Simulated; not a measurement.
# Na: a trial structure relaxed, part 2 of 2

Aim: relax Na from this start, black phosphorus type (Cmce, No. 64), and see where it ends.

DFT r2SCAN, scalar-relativistic, plane waves, PAW. The steps go on from the part before.

## (4) Full relaxation

Input file input.yaml:

```yaml
crystal:
  lattice:
    - [0.0, 3.0826403208, 6.3901711059]
    - [1.9783992443, 0.0, 6.3901711059]
    - [1.9783992443, 3.0826403208, 0.0]
  atoms:
    - { symbol: Na, position: [0.8668292804, 0.8668292804, 0.1331707196] }
    - { symbol: Na, position: [0.1331707196, 0.1331707196, 0.8668292804] }
basis:
  ecutwfc: 500
kpoints:
  mp_grid: { grid: [18, 18, 18] }
hamiltonian:
  xc: r2scan
scf:
  occupations: { method: gaussian, width: 0.1 }
output:
  forces: true
  stress: true
  eigenvalues: true
relax:
  adjacent_minimum: "off"
  f_tol: 0.01
  max_steps: 80
  cell: { stress_tol: 0.05 }
```

What it wrote:

```text
Warning: RAYON_NUM_THREADS=1 ignored (pool sized by the plan → 1); use --threads N
[... 9 set-up lines as earlier in the session ...]
Crystal: 2 atoms, lattice volume = 77.943 Å³
Basis set: ecut = 500 eV, 1995 PW (Γ), exchange–correlation on 216×200×108 points (64 copies of the dense FFT grid, shifted against one another)
Bands: 13, of which v1, the nominal top of the filled ones, is band 9 counted from 1 (8 counted from 0)
[... 1 set-up line as earlier in the session ...]
Space group: Fmmm (ITA 69), of the structure as read, at distance tolerance 4.3e-5 Å
k-points: 865 of 5832
[... 7 set-up lines as earlier in the session ...]
SCF iter   1: F=—  HF=-2977.158452 eV  |F-HF|=—  |Δ(HF+E_count)|=         —  Δρ=7.00e-3  dr2=1.85e-2  dr2_τ=2.32e-4  ethr=1.77e-3  ⟨swp⟩=4.0  Hψ=55621  notcnv=0
preconditioner: auto → Kerker (q_TF=auto, 2.137 Å⁻¹)  [metal: Δε(μ)=0.004 eV  Ē_g=5.063 eV  σ=0.100 eV  W_gap=0.02  n_scr=14 (ndim 8)  ℏωp=5.9 eV  f_vac=0.000  D(μ)=0.92/eV (n_scr^D=2)]
SCF iter   2: F=—  HF=-2977.148227 eV  |F-HF|=—  |Δ(HF+E_count)|=   1.02e-2  Δρ=2.36e-3  dr2=3.51e-3  dr2_τ=6.07e-4  ethr=1.03e-4  ⟨swp⟩=2.0  Hψ=29248  notcnv=0  defer=127
SCF iter   3: F=—  HF=-2977.148498 eV  |F-HF|=—  |Δ(HF+E_count)|=   2.71e-4  Δρ=6.72e-4  dr2=6.84e-4  dr2_τ=3.56e-5  ethr=1.95e-5  ⟨swp⟩=2.5  Hψ=18370  notcnv=0  defer=127
SCF iter   4: F=—  HF=-2977.148723 eV  |F-HF|=—  |Δ(HF+E_count)|=   2.26e-4  Δρ=1.37e-4  dr2=4.31e-5  dr2_τ=1.03e-6  ethr=3.80e-6  ⟨swp⟩=1.8  Hψ=12017  notcnv=0  defer=127
SCF iter   5: F=—  HF=-2977.148738 eV  |F-HF|=—  |Δ(HF+E_count)|=   1.51e-5  Δρ=3.64e-5  dr2=1.49e-6  dr2_τ=1.02e-7  ethr=2.40e-7  ⟨swp⟩=1.8  Hψ=12682  notcnv=0  defer=127
SCF iter   6: F=-2977.148739 eV  HF=-2977.148739 eV  |F-HF|=1.95e-8  |Δ(HF+E_count)|=   4.27e-7  Δρ=6.96e-6  dr2=5.70e-8  dr2_τ=1.93e-9  ethr=5.56e-10  ⟨swp⟩=4.0  Hψ=52214  notcnv=0
SCF 1 converged in 6 iterations: F = -2977.148739 eV  dr2 = 5.70e-8
relax step   1: F+E_penalty+E_count = -2977.14873883 eV  Δ(F+E_penalty+E_count) = +0.000e0 eV  max|allowed force component| = 1.655e-2 eV/Å  Δτ_max = 0.0000 Å  P = -0.073 GPa  Ω = 77.943 Å³  (6 SCF iters, dr2 threshold 1.00e-7 eV, accepted)
Crystal: 2 atoms, lattice volume = 77.776 Å³
Basis set: ecut = 500 eV, 1987 PW (Γ), exchange–correlation on 216×200×108 points (64 copies of the dense FFT grid, shifted against one another)
[... 2 set-up lines as earlier in the session ...]
iter 1 solved again at ethr=4.84e-8 eV; its pass at ethr=3.10e-3 eV (dr2=8.71e-6 eV) is discarded
SCF iter   1: F=—  HF=-2977.148326 eV  |F-HF|=—  |Δ(HF+E_count)|=         —  Δρ=7.23e-5  dr2=2.90e-6  dr2_τ=7.09e-4  ethr=4.84e-8  ⟨swp⟩=3.0  Hψ=83941  notcnv=0
preconditioner: auto → Kerker (q_TF=auto, 2.138 Å⁻¹)  [metal: Δε(μ)=0.004 eV  Ē_g=5.031 eV  σ=0.100 eV  W_gap=0.02  n_scr=14 (ndim 8)  ℏωp=6.0 eV  f_vac=0.000  D(μ)=0.92/eV (n_scr^D=2)]
SCF iter   2: F=—  HF=-2977.150125 eV  |F-HF|=—  |Δ(HF+E_count)|=   1.80e-3  Δρ=7.09e-5  dr2=9.91e-6  dr2_τ=4.97e-7  ethr=1.61e-8  ⟨swp⟩=3.0  Hψ=21966  notcnv=0  recentre
SCF iter   3: F=—  HF=-2977.150126 eV  |F-HF|=—  |Δ(HF+E_count)|=   1.22e-6  Δρ=5.99e-5  dr2=8.26e-6  dr2_τ=2.70e-7  ethr=1.61e-8  ⟨swp⟩=1.0  Hψ=11245  notcnv=0
SCF iter   4: F=—  HF=-2977.150126 eV  |F-HF|=—  |Δ(HF+E_count)|=   4.63e-7  Δρ=1.41e-5  dr2=6.99e-7  dr2_τ=2.39e-9  ethr=1.61e-8  ⟨swp⟩=2.2  Hψ=17435  notcnv=0
SCF iter   5: F=-2977.150126 eV  HF=-2977.150126 eV  |F-HF|=4.82e-8  |Δ(HF+E_count)|=   1.33e-7  Δρ=4.79e-6  dr2=1.03e-7  dr2_τ=6.45e-10  ethr=1.11e-9  ⟨swp⟩=3.0  Hψ=40051  notcnv=0
SCF 2 converged in 5 iterations: F = -2977.150126 eV  dr2 = 1.03e-7
relax step   2: F+E_penalty+E_count = -2977.15012555 eV  Δ(F+E_penalty+E_count) = -1.387e-3 eV  max|allowed force component| = 1.312e-2 eV/Å  Δτ_max = 0.0041 Å  P = -0.063 GPa  Ω = 77.776 Å³  energy of the carried Pulay correction = +7.678e-6 eV  (5 SCF iters, dr2 threshold 2.00e-7 eV, accepted)
Crystal: 2 atoms, lattice volume = 76.708 Å³
Basis set: ecut = 500 eV, 1951 PW (Γ), exchange–correlation on 216×200×108 points (64 copies of the dense FFT grid, shifted against one another)
iter 1 solved again at ethr=7.88e-7 eV; its pass at ethr=3.10e-3 eV (dr2=1.42e-4 eV) is discarded
SCF iter   1: F=—  HF=-2977.102881 eV  |F-HF|=—  |Δ(HF+E_count)|=         —  Δρ=3.96e-4  dr2=1.41e-4  dr2_τ=1.56e-2  ethr=7.88e-7  ⟨swp⟩=2.0  Hψ=88151  notcnv=0
preconditioner: auto → Kerker (q_TF=auto, 2.143 Å⁻¹)  [metal: Δε(μ)=0.009 eV  Ē_g=5.083 eV  σ=0.100 eV  W_gap=0.05  n_scr=14 (ndim 8)  ℏωp=6.0 eV  f_vac=0.000  D(μ)=0.93/eV (n_scr^D=2)]
SCF iter   2: F=—  HF=-2977.153570 eV  |F-HF|=—  |Δ(HF+E_count)|=   5.07e-2  Δρ=3.35e-4  dr2=2.28e-4  dr2_τ=1.36e-5  ethr=7.82e-7  ⟨swp⟩=2.7  Hψ=23397  notcnv=0
SCF iter   3: F=—  HF=-2977.153638 eV  |F-HF|=—  |Δ(HF+E_count)|=   6.78e-5  Δρ=2.19e-4  dr2=1.45e-4  dr2_τ=2.46e-6  ethr=7.82e-7  ⟨swp⟩=1.0  Hψ=11250  notcnv=0
SCF iter   4: F=—  HF=-2977.153623 eV  |F-HF|=—  |Δ(HF+E_count)|=   1.54e-5  Δρ=1.11e-4  dr2=4.66e-5  dr2_τ=5.86e-7  ethr=7.82e-7  ⟨swp⟩=1.0  Hψ=11245  notcnv=0
SCF iter   5: F=—  HF=-2977.153617 eV  |F-HF|=—  |Δ(HF+E_count)|=   5.75e-6  Δρ=6.82e-5  dr2=2.67e-6  dr2_τ=4.78e-7  ethr=2.59e-7  ⟨swp⟩=2.7  Hψ=17420  notcnv=0
SCF iter   6: F=—  HF=-2977.153619 eV  |F-HF|=—  |Δ(HF+E_count)|=   1.98e-6  Δρ=3.94e-5  dr2=2.16e-6  dr2_τ=1.31e-7  ethr=1.48e-8  ⟨swp⟩=1.3  Hψ=11771  notcnv=0
SCF iter   7: F=—  HF=-2977.153619 eV  |F-HF|=—  |Δ(HF+E_count)|=   2.49e-7  Δρ=2.52e-5  dr2=1.01e-6  dr2_τ=5.62e-8  ethr=1.20e-8  ⟨swp⟩=1.0  Hψ=11245  notcnv=0
SCF iter   8: F=—  HF=-2977.153619 eV  |F-HF|=—  |Δ(HF+E_count)|=   1.44e-7  Δρ=1.12e-5  dr2=2.00e-7  dr2_τ=1.04e-8  ethr=5.60e-9  ⟨swp⟩=1.1  Hψ=11384  notcnv=0
SCF iter   9: F=-2977.153619 eV  HF=-2977.153619 eV  |F-HF|=1.57e-9  |Δ(HF+E_count)|=   2.00e-8  Δρ=2.55e-6  dr2=9.95e-9  dr2_τ=6.03e-10  ethr=1.11e-9  ⟨swp⟩=4.0  Hψ=36864  notcnv=0
the search or the solves at the SCF's close seem to have found levels that the self-consistency loop had missed (the run counts 2). By its estimate they hold under 1e-12 electrons; where the run keeps them, the occupations were computed again with them
SCF 3 converged in 9 iterations: F = -2977.153619 eV  dr2 = 9.95e-9
relax step   3: F+E_penalty+E_count = -2977.15361935 eV  Δ(F+E_penalty+E_count) = -3.494e-3 eV  max|allowed force component| = 2.545e-3 eV/Å  Δτ_max = 0.0177 Å  P = +0.024 GPa  Ω = 76.708 Å³  energy of the carried Pulay correction = +5.718e-5 eV  (9 SCF iters, dr2 threshold 2.00e-7 eV, accepted)
Crystal: 2 atoms, lattice volume = 76.802 Å³
Basis set: ecut = 500 eV, 1959 PW (Γ), exchange–correlation on 216×200×108 points (64 copies of the dense FFT grid, shifted against one another)
iter 1 solved again at ethr=3.73e-8 eV; its pass at ethr=3.10e-3 eV (dr2=6.71e-6 eV) is discarded
SCF iter   1: F=—  HF=-2977.150742 eV  |F-HF|=—  |Δ(HF+E_count)|=         —  Δρ=9.21e-5  dr2=3.68e-6  dr2_τ=1.48e-3  ethr=3.73e-8  ⟨swp⟩=3.0  Hψ=85015  notcnv=0
preconditioner: auto → Kerker (q_TF=auto, 2.142 Å⁻¹)  [metal: Δε(μ)=0.006 eV  Ē_g=5.079 eV  σ=0.100 eV  W_gap=0.03  n_scr=14 (ndim 8)  ℏωp=6.0 eV  f_vac=0.000  D(μ)=0.93/eV (n_scr^D=2)]
SCF iter   2: F=—  HF=-2977.153890 eV  |F-HF|=—  |Δ(HF+E_count)|=   3.15e-3  Δρ=1.08e-4  dr2=3.30e-5  dr2_τ=9.26e-7  ethr=2.04e-8  ⟨swp⟩=3.8  Hψ=25065  notcnv=0  recentre
SCF iter   3: F=—  HF=-2977.153890 eV  |F-HF|=—  |Δ(HF+E_count)|=   9.77e-8  Δρ=1.07e-4  dr2=3.25e-5  dr2_τ=8.93e-7  ethr=2.04e-8  ⟨swp⟩=1.0  Hψ=11245  notcnv=0
SCF iter   4: F=—  HF=-2977.153887 eV  |F-HF|=—  |Δ(HF+E_count)|=   3.59e-6  Δρ=1.11e-4  dr2=2.64e-5  dr2_τ=7.83e-7  ethr=2.04e-8  ⟨swp⟩=1.7  Hψ=12142  notcnv=0
SCF iter   5: F=—  HF=-2977.153887 eV  |F-HF|=—  |Δ(HF+E_count)|=   4.59e-8  Δρ=1.08e-4  dr2=2.57e-5  dr2_τ=7.50e-7  ethr=2.04e-8  ⟨swp⟩=1.0  Hψ=11245  notcnv=0
SCF iter   6: F=—  HF=-2977.153887 eV  |F-HF|=—  |Δ(HF+E_count)|=   6.27e-8  Δρ=1.06e-4  dr2=2.53e-5  dr2_τ=7.25e-7  ethr=2.04e-8  ⟨swp⟩=1.0  Hψ=11245  notcnv=0
SCF iter   7: F=—  HF=-2977.153887 eV  |F-HF|=—  |Δ(HF+E_count)|=   1.98e-7  Δρ=1.06e-4  dr2=2.53e-5  dr2_τ=7.40e-7  ethr=2.04e-8  ⟨swp⟩=1.0  Hψ=11245  notcnv=0
SCF iter   8: F=—  HF=-2977.153887 eV  |F-HF|=—  |Δ(HF+E_count)|=   3.35e-7  Δρ=1.06e-4  dr2=2.54e-5  dr2_τ=7.19e-7  ethr=2.04e-8  ⟨swp⟩=1.0  Hψ=11245  notcnv=0
SCF iter   9: F=—  HF=-2977.153887 eV  |F-HF|=—  |Δ(HF+E_count)|=   1.15e-8  Δρ=1.06e-4  dr2=2.55e-5  dr2_τ=7.21e-7  ethr=2.04e-8  ⟨swp⟩=1.0  Hψ=11245  notcnv=0
SCF iter  10: F=—  HF=-2977.153887 eV  |F-HF|=—  |Δ(HF+E_count)|=   1.15e-8  Δρ=1.06e-4  dr2=2.56e-5  dr2_τ=7.23e-7  ethr=2.04e-8  ⟨swp⟩=1.0  Hψ=11245  notcnv=0
SCF iter  11: F=—  HF=-2977.153889 eV  |F-HF|=—  |Δ(HF+E_count)|=   2.08e-6  Δρ=9.50e-5  dr2=2.08e-5  dr2_τ=5.17e-7  ethr=2.04e-8  ⟨swp⟩=2.8  Hψ=19038  notcnv=0
SCF iter  12: F=—  HF=-2977.153883 eV  |F-HF|=—  |Δ(HF+E_count)|=   5.76e-6  Δρ=5.68e-5  dr2=7.18e-6  dr2_τ=1.04e-7  ethr=2.04e-8  ⟨swp⟩=2.6  Hψ=17407  notcnv=0
SCF iter  13: F=—  HF=-2977.153886 eV  |F-HF|=—  |Δ(HF+E_count)|=   2.56e-6  Δρ=2.20e-5  dr2=1.90e-6  dr2_τ=9.41e-9  ethr=2.04e-8  ⟨swp⟩=2.5  Hψ=17153  notcnv=0
SCF iter  14: F=-2977.153886 eV  HF=-2977.153886 eV  |F-HF|=1.06e-8  |Δ(HF+E_count)|=   1.23e-7  Δρ=6.97e-6  dr2=6.68e-8  dr2_τ=1.82e-9  ethr=4.27e-10  ⟨swp⟩=3.0  Hψ=44280  notcnv=0
SCF 4 converged in 14 iterations: F = -2977.153886 eV  dr2 = 6.68e-8
relax step   4: F+E_penalty+E_count = -2977.15388573 eV  Δ(F+E_penalty+E_count) = -2.664e-4 eV  max|allowed force component| = 7.596e-3 eV/Å  Δτ_max = 0.0064 Å  P = +0.009 GPa  Ω = 76.802 Å³  energy of the carried Pulay correction = +5.278e-5 eV  (14 SCF iters, dr2 threshold 7.68e-8 eV, accepted)
Crystal: 2 atoms, lattice volume = 76.852 Å³
Basis set: ecut = 500 eV, 1955 PW (Γ), exchange–correlation on 216×200×108 points (64 copies of the dense FFT grid, shifted against one another)
iter 1 solved again at ethr=7.15e-8 eV; its pass at ethr=3.10e-3 eV (dr2=1.29e-5 eV) is discarded
SCF iter   1: F=—  HF=-2977.151253 eV  |F-HF|=—  |Δ(HF+E_count)|=         —  Δρ=1.13e-4  dr2=1.25e-5  dr2_τ=8.57e-4  ethr=7.15e-8  ⟨swp⟩=2.7  Hψ=85884  notcnv=0
preconditioner: auto → Kerker (q_TF=auto, 2.142 Å⁻¹)  [metal: Δε(μ)=0.006 eV  Ē_g=5.081 eV  σ=0.100 eV  W_gap=0.03  n_scr=14 (ndim 8)  ℏωp=6.0 eV  f_vac=0.000  D(μ)=0.91/eV (n_scr^D=2)]
SCF iter   2: F=—  HF=-2977.154346 eV  |F-HF|=—  |Δ(HF+E_count)|=   3.09e-3  Δρ=8.84e-5  dr2=1.51e-5  dr2_τ=8.22e-7  ethr=6.94e-8  ⟨swp⟩=2.7  Hψ=20038  notcnv=0
SCF iter   3: F=—  HF=-2977.154351 eV  |F-HF|=—  |Δ(HF+E_count)|=   5.69e-6  Δρ=5.43e-5  dr2=7.93e-6  dr2_τ=1.03e-7  ethr=6.94e-8  ⟨swp⟩=1.0  Hψ=11245  notcnv=0
SCF iter   4: F=—  HF=-2977.154351 eV  |F-HF|=—  |Δ(HF+E_count)|=   1.10e-7  Δρ=1.96e-5  dr2=1.10e-6  dr2_τ=1.24e-8  ethr=4.41e-8  ⟨swp⟩=1.1  Hψ=11378  notcnv=0
SCF iter   5: F=-2977.154351 eV  HF=-2977.154351 eV  |F-HF|=3.98e-8  |Δ(HF+E_count)|=   3.93e-9  Δρ=7.54e-6  dr2=2.22e-8  dr2_τ=6.17e-9  ethr=2.02e-10  ⟨swp⟩=3.0  Hψ=43044  notcnv=0
SCF 5 converged in 5 iterations: F = -2977.154351 eV  dr2 = 2.22e-8
relax step   5: F+E_penalty+E_count = -2977.15435131 eV  Δ(F+E_penalty+E_count) = -4.656e-4 eV  max|allowed force component| = 7.799e-4 eV/Å  Δτ_max = 0.0032 Å  P = +0.006 GPa  Ω = 76.852 Å³  energy of the carried Pulay correction = +5.046e-5 eV  (5 SCF iters, dr2 threshold 3.63e-8 eV, accepted)
Crystal: 2 atoms, lattice volume = 76.855 Å³
iter 1 solved again at ethr=2.79e-8 eV; its pass at ethr=3.10e-3 eV (dr2=5.02e-6 eV) is discarded
SCF iter   1: F=—  HF=-2977.153762 eV  |F-HF|=—  |Δ(HF+E_count)|=         —  Δρ=4.77e-5  dr2=1.79e-6  dr2_τ=1.85e-4  ethr=2.79e-8  ⟨swp⟩=3.0  Hψ=83143  notcnv=0
preconditioner: auto → Kerker (q_TF=auto, 2.142 Å⁻¹)  [metal: Δε(μ)=0.003 eV  Ē_g=5.081 eV  σ=0.100 eV  W_gap=0.01  n_scr=14 (ndim 8)  ℏωp=6.0 eV  f_vac=0.000  D(μ)=0.90/eV (n_scr^D=2)]
SCF iter   2: F=—  HF=-2977.154375 eV  |F-HF|=—  |Δ(HF+E_count)|=   6.12e-4  Δρ=3.94e-5  dr2=3.02e-6  dr2_τ=1.60e-7  ethr=9.97e-9  ⟨swp⟩=2.7  Hψ=20046  notcnv=0
SCF iter   3: F=—  HF=-2977.154376 eV  |F-HF|=—  |Δ(HF+E_count)|=   9.35e-7  Δρ=2.34e-5  dr2=1.62e-6  dr2_τ=1.78e-8  ethr=9.97e-9  ⟨swp⟩=1.5  Hψ=11834  notcnv=0
SCF iter   4: F=—  HF=-2977.154376 eV  |F-HF|=—  |Δ(HF+E_count)|=   1.51e-7  Δρ=6.56e-6  dr2=2.01e-8  dr2_τ=4.14e-9  ethr=9.01e-9  ⟨swp⟩=2.0  Hψ=13797  notcnv=0
SCF iter   5: F=—  HF=-2977.154376 eV  |F-HF|=—  |Δ(HF+E_count)|=   1.13e-8  Δρ=7.81e-7  dr2=1.84e-9  dr2_τ=1.64e-11  ethr=1.12e-10  ⟨swp⟩=2.4  Hψ=18084  notcnv=0
SCF iter   6: F=—  HF=-2977.154376 eV  |F-HF|=—  |Δ(HF+E_count)|=  3.51e-10  Δρ=2.46e-7  dr2=5.53e-11  dr2_τ=1.83e-12  ethr=1.02e-11  ⟨swp⟩=1.7  Hψ=12053  notcnv=0
SCF iter   7: F=-2977.154376 eV  HF=-2977.154376 eV  |F-HF|=4.55e-12  |Δ(HF+E_count)|=  3.55e-11  Δρ=8.84e-8  dr2=1.45e-11  dr2_τ=8.47e-13  ethr=1.00e-12  ⟨swp⟩=5.2  Hψ=45546  notcnv=0
SCF 6 converged in 7 iterations: F = -2977.154376 eV  dr2 = 1.45e-11
relax step   6: F+E_penalty+E_count = -2977.15437558 eV  Δ(F+E_penalty+E_count) = -2.426e-5 eV  max|allowed force component| = 7.583e-4 eV/Å  Δτ_max = 0.0018 Å  P = +0.004 GPa  Ω = 76.855 Å³  energy of the carried Pulay correction = +5.033e-5 eV  (7 SCF iters, accepted)
[... 1 set-up line as earlier in the session ...]
iter 1 solved again at ethr=4.40e-9 eV; its pass at ethr=3.10e-3 eV (dr2=7.92e-7 eV) is discarded
SCF iter   1: F=—  HF=-2977.154346 eV  |F-HF|=—  |Δ(HF+E_count)|=         —  Δρ=1.14e-4  dr2=6.33e-7  dr2_τ=2.58e-7  ethr=4.40e-9  ⟨swp⟩=3.1  Hψ=90252  notcnv=0
SCF iter   2: F=—  HF=-2977.154395 eV  |F-HF|=—  |Δ(HF+E_count)|=   4.87e-5  Δρ=5.73e-5  dr2=1.39e-7  dr2_τ=1.16e-6  ethr=3.52e-9  ⟨swp⟩=2.0  Hψ=19154  notcnv=0
SCF iter   3: F=—  HF=-2977.154387 eV  |F-HF|=—  |Δ(HF+E_count)|=   7.99e-6  Δρ=6.47e-6  dr2=2.88e-8  dr2_τ=1.18e-8  ethr=7.74e-10  ⟨swp⟩=2.0  Hψ=19156  notcnv=0
SCF iter   4: F=—  HF=-2977.154387 eV  |F-HF|=—  |Δ(HF+E_count)|=   1.18e-7  Δρ=4.47e-6  dr2=3.00e-8  dr2_τ=4.44e-9  ethr=1.60e-10  ⟨swp⟩=2.0  Hψ=17406  notcnv=0
SCF iter   5: F=—  HF=-2977.154387 eV  |F-HF|=—  |Δ(HF+E_count)|=   3.87e-9  Δρ=1.98e-6  dr2=7.18e-9  dr2_τ=9.82e-10  ethr=1.60e-10  ⟨swp⟩=2.0  Hψ=17201  notcnv=0
SCF iter   6: F=—  HF=-2977.154387 eV  |F-HF|=—  |Δ(HF+E_count)|=   1.34e-8  Δρ=5.45e-7  dr2=2.58e-10  dr2_τ=1.68e-11  ethr=3.99e-11  ⟨swp⟩=2.0  Hψ=17297  notcnv=0
SCF iter   7: F=—  HF=-2977.154387 eV  |F-HF|=—  |Δ(HF+E_count)|=  4.19e-10  Δρ=2.90e-7  dr2=1.26e-10  dr2_τ=4.10e-12  ethr=1.43e-12  ⟨swp⟩=2.4  Hψ=17092  notcnv=0
SCF iter   8: F=—  HF=-2977.154387 eV  |F-HF|=—  |Δ(HF+E_count)|=  2.38e-10  Δρ=1.68e-7  dr2=5.40e-11  dr2_τ=1.10e-12  ethr=1.00e-12  ⟨swp⟩=2.0  Hψ=13396  notcnv=0
SCF iter   9: F=-2977.154387 eV  HF=-2977.154387 eV  |F-HF|=1.18e-11  |Δ(HF+E_count)|=  1.15e-10  Δρ=5.69e-8  dr2=5.47e-12  dr2_τ=1.43e-13  ethr=1.00e-12  ⟨swp⟩=3.9  Hψ=48701  notcnv=0
SCF 7 converged in 9 iterations: F = -2977.154387 eV  dr2 = 5.47e-12
relax step   7: F+E_penalty+E_count = -2977.15438668 eV  Δ(F+E_penalty+E_count) = -1.111e-5 eV  max|allowed force component| = 7.617e-4 eV/Å  Δτ_max = 0.0000 Å  P = +0.004 GPa  Ω = 76.855 Å³  stress off target by 6.12e-3 GPa  SCF on the basis re-selected at this cell (its energy is not comparable with the rows above)  (9 SCF iters)
basis re-selected at this cell: Δ(F+E_penalty+E_count) = -1.111e-5 eV, ΔP = -0.000 GPa vs the last step (what re-selecting the basis moved, of the pressure what is left beyond the Pulay correction that the steps carried, after the strain that the cell walked since its last selection, with what the two solves' SCF thresholds leave and, on support functions, any second-order correction that the steps lacked; it is no measure of the basis error at this ecutwfc). This SCF's stress stands 6.12e-3 GPa from its target on what of the cell is left free (relax.cell.stress_tol is 5.00e-2 GPa) and its largest allowed force component is 7.62e-4 eV/Å (relax.f_tol is 1.00e-2 eV/Å): within both
SCF converged after 9 iterations
Free energy (F): -2977.154387 eV
Harris-Foulkes:  -2977.154387 eV  (|F-HF|=1.18e-11)
Internal energy: -2977.149905 eV  (E = F + TS)
E sigma→0 (E₀):  -2977.152146 eV
Entropy (-TS):   -0.004482 eV (-2.241 meV/atom)
Fermi energy:    1.621425 eV
--- Per-component energies (eV) ---
  E_band       = -508.147593
  E_kinetic    = 240.163844
  E_local      = -2925.326612  (includes V_loc(G=0)·N_el)
  E_nonlocal   = 231.793737
  E_hartree    = 1074.447584
  E_xc         = -71.398866
  E_vxc        = -107.468669  (∫ρ·V_xc dr)
  E_paw        = -535.506835  (= ΣΔE_a)
  E_vpaw       = -105.899179  (= ΣTr[D̂ρ^β])
  E_aug_tail   = -0.000001  (compensation charges beyond the density's cutoff)
  E_vtau       = 9.694074  (kinetic-family band-sum trace: ∫τ·v_τ [+ j·A + Jᵃ·Aᵃ] dr)
  E_ewald      = -991.270220
  E_core_change = -0.052535  (= ΣΔE_core)
  E_smearing   = -0.004482  (= −TS)
  E_closure    = 0.000000  (closes the sum)
  Σ components = -2977.154387   (vs F -2977.154387, Δ=0.00e0)
--- Forces (eV/Å), atoms counted from 1 ---
  atom   1  Na     0.00000000     0.00000000    -0.00076167
  atom   2  Na     0.00000000     0.00000000     0.00076167
  max |Σ_I F_I| component: 1.08e-19 eV/Å
--- Stress (GPa, compression-positive) ---
        0.006123       0.000000       0.000000
        0.000000       0.001923       0.000000
        0.000000       0.000000       0.004139
  P = ⅓ Tr σ = 0.0041 GPa (0.041 kbar)
--- Band table (eV; the first three rows and the last of 865) ---
  k-point 0: bands = ["-53.9874", "-53.9854", "-24.4218", "-24.3828", "-24.3801", "-24.3800", "-24.3796", "-24.3766", "-1.8125", "1.7514", "2.2884", "11.7611", "12.9991"]
  k-point 1: bands = ["-53.9874", "-53.9854", "-24.4215", "-24.3837", "-24.3809", "-24.3799", "-24.3798", "-24.3770", "-1.7603", "1.7289", "2.4089", "11.6181", "12.1141"]
  k-point 2: bands = ["-53.9872", "-53.9853", "-24.4205", "-24.3862", "-24.3835", "-24.3805", "-24.3798", "-24.3781", "-1.6041", "1.7206", "2.7106", "10.6473", "11.0443"]
  k-point 864: bands = ["-53.9865", "-53.9864", "-24.4027", "-24.3992", "-24.3848", "-24.3785", "-24.3781", "-24.3776", "-0.9337", "-0.7435", "6.5442", "6.5820", "12.2488"]
--- Relaxed structure (6 steps of the walk, 6 accepted, 1 SCFs on fresh bases) ---
  F+E_penalty+E_count = -2977.15438668 eV   max|allowed force component| = 7.617e-4 eV/Å   (the final SCF, on the basis selected at the relaxed cell)
  cell:  # Å, volume = 76.8547 Å³
    - [0.0, 3.1156421397139478, 6.525138152271079]
    - [1.8901790575142254, 0.0, 6.525138152271079]
    - [1.8901790575142254, 3.1156421397139478, 0.0]
  atoms:
    - { symbol: Na, position: [0.8689200890015982, 0.8689200890015982, 0.13107991099840177] }
    - { symbol: Na, position: [0.13107991099840166, 0.13107991099840177, 0.8689200890015982] }
```

Run time: 12 min. Hardware: 1 thread of an Arm CPU, shared host; peak memory 1.5 GiB.

The steps of the relaxation:

| step | E - E(step 1) (eV/cell) | largest force component (eV/Å) | pressure (GPa) | volume (Å³) |
| --- | --- | --- | --- | --- |
| 1 | 0.0000 | 0.0165 | -0.07 | 77.94 |
| 2 | -0.0014 | 0.0131 | -0.06 | 77.78 |
| 3 | -0.0049 | 0.0025 | 0.02 | 76.71 |
| 4 | -0.0051 | 0.0076 | 0.01 | 76.80 |
| 5 | -0.0056 | 0.0008 | 0.01 | 76.85 |
| 6 | -0.0056 | 0.0008 | 0.00 | 76.85 |
| 7 | -0.0056 | 0.0008 | 0.00 | 76.85 |

Step 1 is the start. Step 7 repeats the geometry before it on a plane-wave basis chosen anew for that cell, so its energy need not be comparable with the rows above.

Lengths and angles in the start's conventional setting:

|  | before | after | change |
| --- | --- | --- | --- |
| a (Å) | 3.957 | 3.780 | -4.5 % |
| b (Å) | 6.165 | 6.231 | +1.1 % |
| c (Å) | 12.780 | 13.050 | +2.1 % |
| volume (Å³/atom) | 38.97 | 38.43 | -1.4 % |
| shortest distance (Å) | 3.404 | 3.421 | +0.5 % |
| space group (0.01 Å) | Fmmm | Fmmm | same |

Forces and stress were held to the start's 8 operations: a distortion of lower symmetry was not tested.

## (5) Results

The summary covers parts 1 to 2. Changes of volume or cell count from the first structure of part 1.

```
           quantity                                                                       value
cell (conventional)  a = 3.780 Å, b = 6.231 Å, c = 13.050 Å, α = 90.00°, β = 90.00°, γ = 90.00°
        space group                                                               Fmmm (No. 69)
             volume                                                               38.43 Å³/atom
    gap on the mesh                                                                none (metal)
```

What this shows: The structure ended in another space group than at the start: Cmce to Fmmm.
